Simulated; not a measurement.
# Sn: one candidate structure, part 3 of 4

Where does Sn go from the start given, omega type (P6/mmm, No. 191)?

DFT PBEsol, scalar-relativistic, plane waves, PAW. The steps go on from the part before.

## (4) Coarse relaxation

File input.yaml:

```yaml
crystal:
  lattice:
    - [5.5209161475, 0.0, 0.0]
    - [-2.7604580737, 4.7812536359, 0.0]
    - [0.0, 0.0, 3.0928089542]
  atoms:
    - { symbol: Sn, position: [0.0, 0.0, 0.0] }
    - { symbol: Sn, position: [0.3333333333, 0.6666666667, 0.5] }
    - { symbol: Sn, position: [0.6666666667, 0.3333333333, 0.5] }
basis:
  ecutwfc: 420
kpoints:
  mp_grid: { grid: [6, 6, 6] }
hamiltonian:
  xc: pbesol
scf:
  occupations: { method: gaussian, width: 0.1 }
  lower_state_search: "off"
output:
  forces: true
  stress: true
  eigenvalues: true
relax:
  adjacent_minimum: "off"
  f_tol: 0.04
  max_steps: 70
  cell: { stress_tol: 0.4 }
```

The program printed:

```text
Warning: RAYON_NUM_THREADS=1 ignored (pool sized by the plan → 1); use --threads N
Engine: dft, x86_64-unknown-linux-gnu
Pseudopotentials: kind: paw
Pseudopotential: Sn, paw, valence charge 14, recommended cutoff 420 eV (normal), Sn.paw
Functional definition: PBEsol
  exchange = pbesol_x
  correlation = pbesol_c
Crystal: 3 atoms, lattice volume = 81.641 Å³
Basis set: ecut = 420 eV, 1601 PW (Γ), exchange–correlation on 80×80×48 points (8 copies of the dense FFT grid, shifted against one another)
Bands: 26, of which v1, the nominal top of the filled ones, is band 21 counted from 1 (20 counted from 0)
Symmetry: 24 space group operations
Space group: P6/mmm (ITA 191), of the structure as read, at distance tolerance 4.3e-5 Å
k-points: 28 of 216
Non-local potential: Sn, projectors of the file, l = 0: 2, l = 1: 2, l = 2: 2, l = 3: 2
PAW form: soft (Blöchl's): semilocal exchange-correlation on the pseudo side does not see the compensation charge
PAW frozen core: Sn, regenerated for the run's functional, and the local potential with it (the file was generated under x = pbe(κ = 0.804, μ = 0.2195149727645171), c = pbe(β = 0.06672455060314922))
PAW one-centre angular grid: Sn, 590 points (default); XC on 64 Gauss nodes
Initial density: superposition of atomic densities (neutral atoms: chi_scale 0, normalization atom), corrected by the library's trained network
Initial wavefunctions: pseudopotential atomic-orbital guess
Functional: x = pbesol(κ = 0.804, μ = 0.12345679012345678), c = pbesol(β = 0.046)
SCF iter   1: F=—  HF=-17849.277416 eV  |F-HF|=—  |Δ(HF+E_count)|=         —  Δρ=2.60e-3  dr2=5.60e-3  ethr=1.77e-3  ⟨swp⟩=6.2  Hψ=3255  notcnv=0
preconditioner: auto → Resta (q_TF=auto, 2.442 Å⁻¹)  ε∞=2.9  [insulator: Δε(μ)=0.186 eV  Ē_g=19.470 eV  σ=0.100 eV  W_gap=0.53  n_scr=26 (ndim 8)  ℏωp=26.6 eV  f_vac=0.000  D(μ)=0.84/eV (n_scr^D=6)  ε∞_Penn≈2.9]
SCF iter   2: F=—  HF=-17849.272425 eV  |F-HF|=—  |Δ(HF+E_count)|=   4.99e-3  Δρ=1.48e-3  dr2=1.52e-3  ethr=1.33e-5  ⟨swp⟩=2.2  Hψ=1246  notcnv=0
SCF iter   3: F=—  HF=-17849.271968 eV  |F-HF|=—  |Δ(HF+E_count)|=   4.57e-4  Δρ=6.37e-4  dr2=2.40e-4  ethr=3.62e-6  ⟨swp⟩=2.0  Hψ=1306  notcnv=0
SCF iter   4: F=—  HF=-17849.271802 eV  |F-HF|=—  |Δ(HF+E_count)|=   1.66e-4  Δρ=2.12e-4  dr2=2.85e-5  ethr=5.71e-7  ⟨swp⟩=2.2  Hψ=1289  notcnv=0  defer=1
SCF iter   5: F=—  HF=-17849.271783 eV  |F-HF|=—  |Δ(HF+E_count)|=   1.91e-5  Δρ=1.07e-4  dr2=6.24e-6  ethr=6.79e-8  ⟨swp⟩=2.0  Hψ=1306  notcnv=0  defer=1
SCF iter   6: F=—  HF=-17849.271779 eV  |F-HF|=—  |Δ(HF+E_count)|=   4.10e-6  Δρ=3.77e-5  dr2=8.06e-7  ethr=1.48e-8  ⟨swp⟩=2.0  Hψ=1188  notcnv=0  defer=1
SCF iter   7: F=-17849.271778 eV  HF=-17849.271778 eV  |F-HF|=3.91e-9  |Δ(HF+E_count)|=   5.63e-7  Δρ=2.97e-6  dr2=4.05e-9  ethr=2.38e-10  ⟨swp⟩=4.9  Hψ=3594  notcnv=0
SCF 1 converged in 7 iterations: F = -17849.271778 eV  dr2 = 4.05e-9
relax step   1: F+E_penalty+E_count = -17849.27177820 eV  Δ(F+E_penalty+E_count) = +0.000e0 eV  max|allowed force component| = 1.388e-17 eV/Å  Δτ_max = 0.0000 Å  P = -1.622 GPa  Ω = 81.641 Å³  (7 SCF iters, dr2 threshold 1.00e-7 eV, accepted)
Crystal: 3 atoms, lattice volume = 78.026 Å³
Basis set: ecut = 420 eV, 1553 PW (Γ), exchange–correlation on 80×80×48 points (8 copies of the dense FFT grid, shifted against one another)
Initial density: handed on by an earlier stage of this run
Initial wavefunctions: those handed on with the density
iter 1 solved again at ethr=1.33e-5 eV; its pass at ethr=3.10e-3 eV (dr2=5.60e-3 eV) is discarded
SCF iter   1: F=—  HF=-17849.304408 eV  |F-HF|=—  |Δ(HF+E_count)|=         —  Δρ=2.21e-3  dr2=5.82e-3  ethr=1.33e-5  ⟨swp⟩=1.8  Hψ=4725  notcnv=0
preconditioner: auto → Resta (q_TF=auto, 2.461 Å⁻¹)  ε∞=2.9  [insulator: Δε(μ)=0.169 eV  Ē_g=19.611 eV  σ=0.100 eV  W_gap=0.56  n_scr=26 (ndim 8)  ℏωp=27.2 eV  f_vac=0.000  D(μ)=1.20/eV (n_scr^D=6)  ε∞_Penn≈2.9]
SCF iter   2: F=—  HF=-17849.302894 eV  |F-HF|=—  |Δ(HF+E_count)|=   1.51e-3  Δρ=1.24e-3  dr2=1.77e-3  ethr=1.33e-5  ⟨swp⟩=1.1  Hψ=730  notcnv=0
SCF iter   3: F=—  HF=-17849.302267 eV  |F-HF|=—  |Δ(HF+E_count)|=   6.27e-4  Δρ=8.55e-5  dr2=6.51e-6  ethr=4.22e-6  ⟨swp⟩=2.0  Hψ=895  notcnv=0
SCF iter   4: F=—  HF=-17849.302266 eV  |F-HF|=—  |Δ(HF+E_count)|=   1.35e-6  Δρ=3.46e-5  dr2=6.38e-7  ethr=7.14e-10  ⟨swp⟩=8.4  Hψ=3797  notcnv=0
SCF iter   5: F=-17849.302266 eV  HF=-17849.302266 eV  |F-HF|=8.80e-10  |Δ(HF+E_count)|=   1.22e-7  Δρ=7.78e-6  dr2=3.59e-8  ethr=7.14e-10  ⟨swp⟩=5.2  Hψ=2560  notcnv=0
SCF 2 converged in 5 iterations: F = -17849.302266 eV  dr2 = 3.59e-8
relax step   2: F+E_penalty+E_count = -17849.30226567 eV  Δ(F+E_penalty+E_count) = -3.049e-2 eV  max|allowed force component| = 2.236e-17 eV/Å  Δτ_max = 0.0000 Å  P = +0.941 GPa  Ω = 78.026 Å³  energy of the carried Pulay correction = +7.393e-4 eV  (5 SCF iters, dr2 threshold 3.00e-7 eV, accepted)
Crystal: 3 atoms, lattice volume = 79.410 Å³
iter 1 solved again at ethr=1.92e-6 eV; its pass at ethr=3.10e-3 eV (dr2=8.07e-4 eV) is discarded
SCF iter   1: F=—  HF=-17849.328142 eV  |F-HF|=—  |Δ(HF+E_count)|=         —  Δρ=8.94e-4  dr2=9.50e-4  ethr=1.92e-6  ⟨swp⟩=2.2  Hψ=4790  notcnv=0
preconditioner: auto → Resta (q_TF=auto, 2.454 Å⁻¹)  ε∞=2.9  [insulator: Δε(μ)=0.226 eV  Ē_g=19.583 eV  σ=0.100 eV  W_gap=0.77  n_scr=26 (ndim 8)  ℏωp=27.0 eV  f_vac=0.000  D(μ)=1.18/eV (n_scr^D=6)  ε∞_Penn≈2.9]
SCF iter   2: F=—  HF=-17849.327897 eV  |F-HF|=—  |Δ(HF+E_count)|=   2.45e-4  Δρ=5.00e-4  dr2=2.94e-4  ethr=1.92e-6  ⟨swp⟩=1.1  Hψ=730  notcnv=0
SCF iter   3: F=—  HF=-17849.327793 eV  |F-HF|=—  |Δ(HF+E_count)|=   1.04e-4  Δρ=2.89e-5  dr2=7.06e-7  ethr=7.00e-7  ⟨swp⟩=2.0  Hψ=894  notcnv=0
SCF iter   4: F=-17849.327794 eV  HF=-17849.327794 eV  |F-HF|=1.46e-8  |Δ(HF+E_count)|=   2.11e-7  Δρ=1.37e-5  dr2=9.16e-8  ethr=7.14e-10  ⟨swp⟩=7.0  Hψ=3489  notcnv=0
SCF 3 converged in 4 iterations: F = -17849.327794 eV  dr2 = 9.16e-8
relax step   3: F+E_penalty+E_count = -17849.32779364 eV  Δ(F+E_penalty+E_count) = -2.553e-2 eV  max|allowed force component| = 2.544e-17 eV/Å  Δτ_max = 0.0000 Å  P = -0.270 GPa  Ω = 79.410 Å³  energy of the carried Pulay correction = +4.521e-4 eV  (4 SCF iters, dr2 threshold 3.00e-7 eV, accepted)
Crystal: 3 atoms, lattice volume = 79.102 Å³
iter 1 solved again at ethr=3.75e-8 eV; its pass at ethr=3.10e-3 eV (dr2=1.57e-5 eV) is discarded
SCF iter   1: F=—  HF=-17849.328471 eV  |F-HF|=—  |Δ(HF+E_count)|=         —  Δρ=1.50e-4  dr2=2.67e-5  ethr=3.75e-8  ⟨swp⟩=3.0  Hψ=4513  notcnv=0
preconditioner: auto → Resta (q_TF=auto, 2.455 Å⁻¹)  ε∞=2.9  [insulator: Δε(μ)=0.219 eV  Ē_g=19.595 eV  σ=0.100 eV  W_gap=0.72  n_scr=26 (ndim 8)  ℏωp=27.1 eV  f_vac=0.000  D(μ)=1.14/eV (n_scr^D=6)  ε∞_Penn≈2.9]
SCF iter   2: F=—  HF=-17849.328465 eV  |F-HF|=—  |Δ(HF+E_count)|=   6.43e-6  Δρ=8.36e-5  dr2=6.40e-6  ethr=3.75e-8  ⟨swp⟩=2.3  Hψ=1075  notcnv=0
SCF iter   3: F=-17849.328463 eV  HF=-17849.328463 eV  |F-HF|=8.70e-8  |Δ(HF+E_count)|=   1.59e-6  Δρ=1.36e-5  dr2=1.67e-7  ethr=7.14e-10  ⟨swp⟩=5.3  Hψ=3509  notcnv=0
SCF 4 converged in 3 iterations: F = -17849.328463 eV  dr2 = 1.67e-7
relax step   4: F+E_penalty+E_count = -17849.32846286 eV  Δ(F+E_penalty+E_count) = -6.692e-4 eV  max|allowed force component| = 2.776e-17 eV/Å  Δτ_max = 0.0000 Å  P = -0.069 GPa  Ω = 79.102 Å³  energy of the carried Pulay correction = +5.117e-4 eV  (3 SCF iters, dr2 threshold 3.00e-7 eV, accepted)
Initial wavefunctions: pseudopotential atomic-orbital guess (no wavefunctions were taken with the density)
iter 1 solved again at ethr=4.68e-7 eV; its pass at ethr=3.10e-3 eV (dr2=1.96e-4 eV) is discarded
SCF iter   1: F=—  HF=-17849.327999 eV  |F-HF|=—  |Δ(HF+E_count)|=         —  Δρ=4.33e-5  dr2=3.70e-7  ethr=4.68e-7  ⟨swp⟩=2.9  Hψ=4953  notcnv=0
preconditioner: auto → Resta (q_TF=auto, 2.455 Å⁻¹)  ε∞=2.9  [insulator: Δε(μ)=0.218 eV  Ē_g=19.597 eV  σ=0.100 eV  W_gap=0.72  n_scr=26 (ndim 8)  ℏωp=27.1 eV  f_vac=0.000  D(μ)=1.13/eV (n_scr^D=6)  ε∞_Penn≈2.9]
SCF iter   2: F=—  HF=-17849.328001 eV  |F-HF|=—  |Δ(HF+E_count)|=   1.87e-6  Δρ=2.26e-5  dr2=1.05e-7  ethr=8.82e-10  ⟨swp⟩=2.6  Hψ=1330  notcnv=0
SCF iter   3: F=—  HF=-17849.328001 eV  |F-HF|=—  |Δ(HF+E_count)|=   6.73e-8  Δρ=2.49e-6  dr2=2.79e-9  ethr=2.49e-10  ⟨swp⟩=2.6  Hψ=1164  notcnv=0
SCF iter   4: F=-17849.328001 eV  HF=-17849.328001 eV  |F-HF|=3.64e-11  |Δ(HF+E_count)|=  3.97e-10  Δρ=4.03e-7  dr2=9.93e-11  ethr=4.57e-12  ⟨swp⟩=6.1  Hψ=2984  notcnv=0
SCF 5 converged in 4 iterations: F = -17849.328001 eV  dr2 = 9.93e-11
relax step   5: F+E_penalty+E_count = -17849.32800137 eV  Δ(F+E_penalty+E_count) = +4.615e-4 eV  max|allowed force component| = 1.417e-17 eV/Å  Δτ_max = 0.0000 Å  P = -0.071 GPa  Ω = 79.102 Å³  stress off target by 8.92e-2 GPa  SCF on the basis re-selected at this cell (its energy is not comparable with the rows above)  (4 SCF iters)
basis re-selected at this cell: Δ(F+E_penalty+E_count) = +4.615e-4 eV, ΔP = -0.002 GPa vs the last step (what re-selecting the basis moved, of the pressure what is left beyond the Pulay correction that the steps carried, after the strain that the cell walked since its last selection, with what the two solves' SCF thresholds leave and, on support functions, any second-order correction that the steps lacked; it is no measure of the basis error at this ecutwfc). This SCF's stress stands 8.92e-2 GPa from its target on what of the cell is left free (relax.cell.stress_tol is 4.00e-1 GPa) and its largest allowed force component is 1.42e-17 eV/Å (relax.f_tol is 4.00e-2 eV/Å): within both
SCF converged after 4 iterations
Free energy (F): -17849.328001 eV
Harris-Foulkes:  -17849.328001 eV  (|F-HF|=3.64e-11)
Internal energy: -17849.322333 eV  (E = F + TS)
E sigma→0 (E₀):  -17849.325167 eV
Entropy (-TS):   -0.005668 eV (-1.889 meV/atom)
Fermi energy:    11.320915 eV
--- Per-component energies (eV) ---
  E_band       = -229.436345
  E_kinetic    = 560.553569
  E_local      = -2424.418340  (includes V_loc(G=0)·N_el)
  E_nonlocal   = -92.467687
  E_hartree    = 1538.423861
  E_xc         = -1139.507315
  E_vxc        = -292.617451  (∫ρ·V_xc dr)
  E_paw        = -12191.129988  (= ΣΔE_a)
  E_vpaw       = -1057.333975  (= ΣTr[D̂ρ^β])
  E_aug_tail   = -0.000001  (compensation charges beyond the density's cutoff)
  E_ewald      = -4101.630951
  E_core_change = 0.854519  (= ΣΔE_core)
  E_smearing   = -0.005668  (= −TS)
  E_closure    = 0.000000  (closes the sum)
  Σ components = -17849.328001   (vs F -17849.328001, Δ=0.00e0)
--- Forces (eV/Å), atoms counted from 1 ---
  atom   1  Sn     0.00000000    -0.00000000     0.00000000
  atom   2  Sn    -0.00000000    -0.00000000     0.00000000
  atom   3  Sn     0.00000000     0.00000000    -0.00000000
  max |Σ_I F_I| component: 6.94e-18 eV/Å
--- Stress (GPa, compression-positive) ---
       -0.089160       0.000000      -0.000000
        0.000000      -0.089160       0.000000
       -0.000000       0.000000      -0.034019
  P = ⅓ Tr σ = -0.0708 GPa (-0.708 kbar)
--- Band table (eV; the first three rows and the last of 28) ---
  k-point 0: bands = ["-10.5363", "-10.3987", "-10.3987", "-10.3766", "-10.3393", "-10.3393", "-10.2684", "-10.2179", "-10.2179", "-10.1470", "-10.1470", "-10.1321", "-10.1321", "-10.0814", "-10.0814", "-0.1938", "5.2708", "5.5651", "8.3884", "8.3884", "8.4574", "8.4574", "15.0525", "18.6079", "19.0215", "19.0215"]
  k-point 1: bands = ["-10.4671", "-10.4020", "-10.4020", "-10.3693", "-10.3693", "-10.3125", "-10.2166", "-10.2166", "-10.1975", "-10.1659", "-10.1659", "-10.1262", "-10.1262", "-10.1009", "-10.1009", "0.2488", "5.6108", "5.9804", "8.7975", "8.7975", "8.9244", "8.9244", "11.7246", "16.9346", "17.0697", "18.3355"]
  k-point 2: bands = ["-10.4249", "-10.4249", "-10.4131", "-10.4131", "-10.3273", "-10.2144", "-10.2144", "-10.1979", "-10.1979", "-10.1843", "-10.1538", "-10.1538", "-10.1042", "-10.1042", "-10.0540", "1.5750", "6.0637", "7.2456", "8.5841", "9.8802", "9.8802", "10.2772", "10.2772", "12.9190", "13.0511", "15.4624"]
  k-point 27: bands = ["-10.4385", "-10.4385", "-10.3903", "-10.3903", "-10.3089", "-10.2844", "-10.2129", "-10.2093", "-10.2093", "-10.1964", "-10.1964", "-10.1638", "-10.0396", "-10.0106", "-10.0106", "5.3142", "5.3142", "5.6441", "6.8592", "7.6251", "7.6251", "12.5062", "13.7661", "13.7661", "13.7770", "13.7770"]
--- Relaxed structure (4 steps of the walk, 4 accepted, 1 SCFs on fresh bases) ---
  F+E_penalty+E_count = -17849.32800137 eV   max|allowed force component| = 1.417e-17 eV/Å   (the final SCF, on the basis selected at the relaxed cell)
  cell:  # Å, volume = 79.1017 Å³
    - [5.393302919270605, -2.8200250321033e-11, -1.0212648526523337e-34]
    - [-2.6966514596108806, 4.670737338407218, 1.7488502552572081e-34]
    - [3.4326662421412945e-35, 8.009554564996353e-35, 3.140114078969884]
  atoms:
    - { symbol: Sn, position: [-6.174172921812739e-34, -4.195922617692878e-36, 1.1892073735252358e-36] }
    - { symbol: Sn, position: [0.3333333333333333, 0.6666666666666666, 0.5] }
    - { symbol: Sn, position: [0.6666666666666666, 0.3333333333333333, 0.5] }
```

It took 12 s on 1 thread of an x86-64 CPU, shared host; peak memory 0.42 GiB.

Relaxation path:

```
step  E - E(step 1) (eV/cell)  largest force component (eV/Å)  pressure (GPa)  volume (Å³)
   1                   0.0000                          0.0000           -1.62        81.64
   2                  -0.0305                          0.0000            0.94        78.03
   3                  -0.0560                          0.0000           -0.27        79.41
   4                  -0.0567                          0.0000           -0.07        79.10
   5                  -0.0562                          0.0000           -0.07        79.10
```

Step 1 is the start. Step 5 repeats the geometry before it on a plane-wave basis chosen anew for that cell, so its energy need not be comparable with the rows above.

|  | before | after | change |
| --- | --- | --- | --- |
| a (Å) | 5.521 | 5.393 | -2.3 % |
| b (Å) | 5.521 | 5.393 | -2.3 % |
| c (Å) | 3.093 | 3.140 | +1.5 % |
| volume (Å³/atom) | 27.21 | 26.37 | -3.1 % |
| shortest distance (Å) | 3.093 | 3.114 | +0.7 % |
| space group (0.01 Å) | P6/mmm | P6/mmm | same |

Forces and stress were held to the start's 24 operations: a distortion of lower symmetry was not tested.

(Continued in part 4 of 4.)
